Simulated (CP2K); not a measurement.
# MNDOD run of CH8FNSi2 (SMILES C[SiH2]N[SiH2]F)

What is the vertical ionisation energy of CH8FNSi2 at MNDOD? 

Program for the calculation: CP2K 2026.2.

3 further runs of the same task are left out: 1 that didn't finish, 2 set aside as unsound or not needed.

## 1. The structure to begin with

CH8FNSi2 has 13 atoms, charge 0, and is taken as a singlet. SMILES: `C[SiH2]N[SiH2]F`. Geometry: a rough force-field guess. This is one conformer, not always the lowest.

Bond lengths: C1–Si2 1.846 Å, Si2–N3 1.703 Å, N3–Si4 1.731 Å, Si4–F5 1.652 Å, C1–H6 1.122 Å, C1–H7 1.044 Å, C1–H8 1.103 Å, Si2–H9 1.478 Å, Si2–H10 1.488 Å, N3–H11 0.987 Å, Si4–H12 1.485 Å, Si4–H13 1.356 Å. Some angles: C1–Si2–N3 110.3°, Si2–N3–Si4 107.8°, N3–Si4–F5 102.1°, C1–Si2–H9 109.9°, C1–Si2–H10 107.3°, N3–Si2–H9 108.6°, N3–Si2–H10 111.2°, Si2–C1–H6 109.8°, Si2–C1–H7 114.0°, Si2–C1–H8 108.2°.

## 2. Energy and gradient at MNDOD

Contents of molecule.xyz:

```xyz
13

C     -0.433900     0.207600     2.196200
Si     0.186400     0.507400     0.483700
N     -0.296900    -0.756600    -0.550500
Si     0.534200    -0.556700    -2.055700
F     -0.193700    -1.693700    -3.007900
H     -0.205600     1.095100     2.844400
H     -0.070600    -0.668300     2.632900
H     -1.536300     0.204700     2.168200
H     -0.363500     1.777600    -0.035100
H      1.669200     0.602600     0.560700
H     -1.278600    -0.765400    -0.651800
H      0.137200     0.768500    -2.594900
H      1.872600    -0.757400    -1.975400
```

Contents of qs.inp:

```
&GLOBAL
  PROJECT qs
  RUN_TYPE ENERGY_FORCE
  PRINT_LEVEL MEDIUM
&END GLOBAL

&FORCE_EVAL
  METHOD QUICKSTEP
  &DFT
    &QS
      METHOD MNDOD
      EPS_DEFAULT 1.0E-10
      &SE
        &COULOMB
          CUTOFF [angstrom] 50
          RC_RANGE [angstrom] 0
        &END COULOMB
        &EXCHANGE
          CUTOFF [angstrom] 50
          RC_RANGE [angstrom] 0
        &END EXCHANGE
      &END SE
    &END QS
    &POISSON
      PERIODIC NONE
      POISSON_SOLVER ANALYTIC
    &END POISSON
    &SCF
      SCF_GUESS ATOMIC
      EPS_SCF 1.0E-07
      MAX_SCF 80
      &DIAGONALIZATION
        ALGORITHM STANDARD
      &END DIAGONALIZATION
      &MIXING
        METHOD DIRECT_P_MIXING
        ALPHA 0.4
      &END MIXING
    &END SCF
    &PRINT
      &MOMENTS
        PERIODIC F
        REFERENCE COM
        MAX_MOMENT 1
      &END MOMENTS
      &MO ON
        ENERGIES T
        OCCUPATION_NUMBERS T
        NDIGITS 6
        &EACH
          QS_SCF 0
        &END EACH
        ADD_LAST NUMERIC
      &END MO
      &HIRSHFELD OFF
      &END HIRSHFELD
    &END PRINT
  &END DFT
  &SUBSYS
    &CELL
      ABC 15.4 15.5 17.9
      PERIODIC NONE
    &END CELL
    &TOPOLOGY
      COORD_FILE_NAME molecule.xyz
      COORD_FILE_FORMAT XYZ
      &CENTER_COORDINATES
      &END CENTER_COORDINATES
    &END TOPOLOGY
  &END SUBSYS
  &PRINT
    &FORCES ON
    &END FORCES
  &END PRINT
&END FORCE_EVAL
```

Command:

```console
$ OMP_NUM_THREADS=1 cp2k.psmp -i qs.inp > qs.out 2>&1
```

Log:

```text
CP2K| version string:                                       CP2K version 2026.2
[...]
 GLOBAL| Method name                                                        CP2K
[...]
 GLOBAL| Run type                                                   ENERGY_FORCE
[...]
                             - Atoms:                                         13
[...]
                             - Spherical basis functions:                     38
[...]
 Number of electrons:                                                         32
[...]
     1 P_Mix/Diag. 0.40E+00    0.0     0.85766940       -32.1914737896 -3.22E+01
[...]
    18 DIIS/Diag.  0.38E-07    0.0     0.00000006       -40.5618788761 -4.97E-14
  *** SCF run converged in    18 steps ***
  Core-core repulsion energy [eV]:                           2274.97164530189275
  Core Hamiltonian energy [eV]:                             -1783.23663094027211
  Two-electron integral energy [eV]:                        -3190.95974080495034
  Electronic energy [eV]:                                   -3378.71650134274705
  Total energy [eV]:                                        -1103.74485604085453
  Atomic reference energy [eV]:                              1099.22955565413190
  Heat of formation [kcal/mol]:                              -104.12530879323874
[...]
 SE_DIPOLE| Moment [Debye]          0.74457026      -0.04716781      -0.95810110
 SE_DIPOLE| Derivative [a.u.]       0.00000000       0.00000000       0.00000000
 ENERGY| Total FORCE_EVAL ( QS ) energy [hartree]            -40.561878876105695
 FORCES| Atomic forces [hartree/bohr]
 FORCES|   Atom     x               y               z               |f|
 FORCES|      1 -1.91923780E-02  5.84582648E-02 -9.41683608E-03   6.22446215E-02
 FORCES|      2  3.74889753E-02  6.48406919E-02  5.63637296E-02   9.37369117E-02
 FORCES|      3  1.10033600E-03 -1.80225251E-02 -2.19001523E-03   1.81884116E-02
 FORCES|      4 -5.77675280E-03  2.41908718E-02 -4.97120764E-02   5.55865063E-02
 FORCES|      5 -9.09020430E-03 -2.55098612E-02 -3.06654880E-02   4.09115752E-02
 FORCES|      6  5.80027603E-03 -2.50504893E-03  2.80587328E-03   6.91313222E-03
 FORCES|      7  1.93575057E-02 -4.68332217E-02  2.49566059E-02   5.64880152E-02
 FORCES|      8 -1.60511526E-02 -6.71171585E-03  1.95319633E-03   1.75071872E-02
 FORCES|      9  9.73364368E-03 -1.22548588E-02  8.94105880E-03   1.80240926E-02
 FORCES|     10 -2.15899059E-02 -4.91150850E-05 -7.15873407E-03   2.27458551E-02
 FORCES|     11 -4.07974080E-02 -1.90395389E-02  4.23494367E-04   4.50234593E-02
 FORCES|     12  1.46189750E-02 -1.69719757E-02  2.99714019E-03   2.25996734E-02
 FORCES|     13  2.43980898E-02  4.08032722E-04  7.02051249E-04   2.44115988E-02
[...]
```

It took 0.46 s on 1 thread of Arm Neoverse N1, shared host; peak memory 0.14 GiB.

## 3. The doublet cation at the same level

molecule.xyz is that of step 2.

Contents of job.inp:

```
&GLOBAL
 PROJECT_NAME job
 RUN_TYPE ENERGY_FORCE
 PRINT_LEVEL MEDIUM
&END

&FORCE_EVAL
 METHOD Quickstep
 &DFT
  CHARGE 1
  MULTIPLICITY 2
  UKS T
  &QS
   METHOD MNDOD
   EPS_DEFAULT 1.0E-10
   &SE
    &COULOMB
     CUTOFF [angstrom] 50
     RC_RANGE [angstrom] 0
    &END
    &EXCHANGE
     CUTOFF [angstrom] 50
     RC_RANGE [angstrom] 0
    &END
   &END
  &END
  &POISSON
   PERIODIC NONE
   POISSON_SOLVER ANALYTIC
  &END
  &SCF
   SCF_GUESS ATOMIC
   EPS_SCF 1.0E-07
   MAX_SCF 80
   ADDED_MOS 8
   &DIAGONALIZATION
    ALGORITHM STANDARD
   &END
   &MIXING
    METHOD DIRECT_P_MIXING
    ALPHA 0.4
   &END
  &END
  &PRINT
   &MOMENTS
    PERIODIC F
    REFERENCE COM
    MAX_MOMENT 1
   &END
   &MO ON
    ENERGIES T
    OCCUPATION_NUMBERS T
    NDIGITS 6
    &EACH
     QS_SCF 0
    &END
    ADD_LAST NUMERIC
   &END
   &HIRSHFELD OFF
   &END
  &END
 &END
 &SUBSYS
  &CELL
   ABC 15.4 15.5 17.9
   PERIODIC NONE
  &END
  &TOPOLOGY
   COORD_FILE_NAME molecule.xyz
   COORD_FILE_FORMAT XYZ
   &CENTER_COORDINATES
   &END
  &END
 &END
 &PRINT
  &FORCES ON
  &END
 &END
&END
```

Command:

```console
$ OMP_NUM_THREADS=1 cp2k.psmp -i job.inp -o job.out
```

Log:

```text
CP2K| version string:                                       CP2K version 2026.2
[...]
 GLOBAL| Method name                                                        CP2K
[...]
 GLOBAL| Run type                                                   ENERGY_FORCE
[...]
                             - Atoms:                                         13
[...]
                             - Spherical basis functions:                     38
[...]
 Number of electrons:                                                         16
[...]
     1 P_Mix/Diag. 0.40E+00    0.0     0.42830658       -31.9606039689 -3.20E+01
[...]
    55 DIIS/Diag.  0.50E-07    0.0     0.00000010       -40.1365813502 -1.42E-13
  *** SCF run converged in    55 steps ***
  Core-core repulsion energy [eV]:                           2274.97164530189275
  Core Hamiltonian energy [eV]:                             -1750.25244670341090
  Two-electron integral energy [eV]:                        -3233.78224081631333
  Electronic energy [eV]:                                   -3367.14356711156734
  Total energy [eV]:                                        -1092.17192180967481
  Atomic reference energy [eV]:                              1099.22955565413190
  Heat of formation [kcal/mol]:                               162.75291574501387
[...]
 SE_DIPOLE| Moment [Debye]          1.52317936      -1.69634022      -3.09134354
 SE_DIPOLE| Derivative [a.u.]       0.00000000       0.00000000       0.00000000
 ENERGY| Total FORCE_EVAL ( QS ) energy [hartree]            -40.136581350181032
 FORCES| Atomic forces [hartree/bohr]
 FORCES|   Atom     x               y               z               |f|
 FORCES|      1 -2.80667406E-02  5.41121456E-02 -1.31045365E-03   6.09719896E-02
 FORCES|      2  6.96830955E-02  7.95941828E-02  9.42553193E-02   1.41686389E-01
 FORCES|      3 -3.31143139E-02 -1.26024959E-02  1.08982308E-02   3.70695578E-02
 FORCES|      4  3.86412327E-02  9.02032134E-04 -1.18550695E-01   1.24692525E-01
 FORCES|      5 -7.80996235E-03 -1.74557771E-02 -1.96110808E-02   2.73914979E-02
 FORCES|      6  8.88086788E-03  9.51100741E-04  4.06351787E-04   8.94089082E-03
 FORCES|      7  2.27526955E-02 -4.86332489E-02  2.26945890E-02   5.82917012E-02
 FORCES|      8 -1.74113665E-02 -6.11675576E-03 -2.00812929E-04   1.84556417E-02
 FORCES|      9 -3.68870834E-03 -1.31015419E-02 -2.31381160E-03   1.38061832E-02
 FORCES|     10 -2.30892997E-02 -2.67491079E-03 -1.00623236E-02   2.53282700E-02
 FORCES|     11 -5.20079187E-02 -2.40034869E-02  1.24435487E-03   5.72934500E-02
 FORCES|     12  3.77381912E-03 -1.22169685E-02  1.61373163E-02   2.05890507E-02
 FORCES|     13  2.14565995E-02  1.24572453E-03  6.41301575E-03   2.24290941E-02
[...]
```

Run time: 0.69 s. Hardware: 1 thread of Arm Neoverse N1, shared host; peak memory 0.14 GiB.

## 4. Results

At MNDOD:

```
                                                   quantity            value
                             singlet CH8FNSi2: total energy     -40.56188 Eh
                            singlet CH8FNSi2: dipole moment           1.21 D
                              singlet CH8FNSi2: HOMO energy        -12.01 eV
singlet CH8FNSi2: heat of formation at this unrelaxed shape  -104.1 kcal/mol
                 singlet CH8FNSi2: largest force on an atom       4.820 eV/Å
                               doublet cation: total energy     -40.13658 Eh
         doublet cation: HOMO energy (highest over α and β)        -17.28 eV
          doublet cation: LUMO energy (lowest over α and β)        -11.00 eV
  doublet cation: heat of formation at this unrelaxed shape   162.8 kcal/mol
                   doublet cation: largest force on an atom       7.286 eV/Å
         vertical ionisation energy (to the doublet cation)        11.573 eV
```

In words: The vertical ionisation energy comes to 11.57 eV (267 kcal/mol). The largest force (singlet CH8FNSi2) is 4.82 eV/Å: the shape isn't a stationary point for this species at this level.
